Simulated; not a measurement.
# W2CF2: the cost of one run

Method: DFT PBE+D3(BJ), scalar-relativistic, plane waves, PAW.

### 1 Starting point

The structure is trigonal, space group P-3m1 (No. 164). The conventional cell has a = 3.150 Å, b = 3.150 Å, c = 34.000 Å, α = 90.00°, β = 90.00°, γ = 120.00°. W (site symmetry 3m) is surrounded by 3 F at 2.06 Å and 3 C at 2.22 Å. C (site symmetry -3m) has 6 W at 2.22 Å and 2 F at 2.24 Å as nearest neighbours. F (site symmetry 3m) has 3 W at 2.06 Å as nearest neighbours.

As a file:

```cif
data_structure
_symmetry_space_group_name_H-M 'P 1'
_symmetry_Int_Tables_number 1
_cell_length_a 3.1496
_cell_length_b 3.1496
_cell_length_c 34.0000
_cell_angle_alpha 90.000
_cell_angle_beta 90.000
_cell_angle_gamma 120.000
_cell_volume 292.09
loop_
_atom_site_label
_atom_site_type_symbol
_atom_site_fract_x
_atom_site_fract_y
_atom_site_fract_z
_atom_site_occupancy
W1 W 0.33333 0.66667 0.53735 1
W2 W 0.66667 0.33333 0.46265 1
C1 C 0.00000 0.00000 0.50000 1
F1 F 0.00000 0.00000 0.56585 1
F2 F 0.00000 0.00000 0.43415 1
```

### 2 A first look at the start

The sheet is isolated along c: the input cuts the Coulomb interaction between periodic copies.

File input.yaml:

```yaml
crystal:
  lattice:
    - [3.14956, 0.0, 0.0]
    - [-1.57478, 2.7275989707, 0.0]
    - [0.0, 0.0, 34.0]
  atoms:
    - { symbol: W, position: [0.3333333333, 0.6666666667, 0.5373534962] }
    - { symbol: W, position: [0.6666666667, 0.3333333333, 0.4626465038] }
    - { symbol: C, position: [0.0, 0.0, 0.5] }
    - { symbol: F, position: [0.0, 0.0, 0.5658491114] }
    - { symbol: F, position: [0.0, 0.0, 0.4341508886] }
  periodic: [true, true, false]
basis:
  ecutwfc: 420
kpoints:
  mp_grid: { grid: [6, 6, 1] }
hamiltonian:
  xc: pbe
  dispersion: d3bj
scf:
  occupations: { method: gaussian, width: 0.1 }
output:
  forces: true
  stress: true
  eigenvalues: true
```

**Question.** How long does this run take on 1 thread of an x86-64 CPU, shared host, and how much memory does it need?

About 3 s, with a peak of 0.52 GiB.
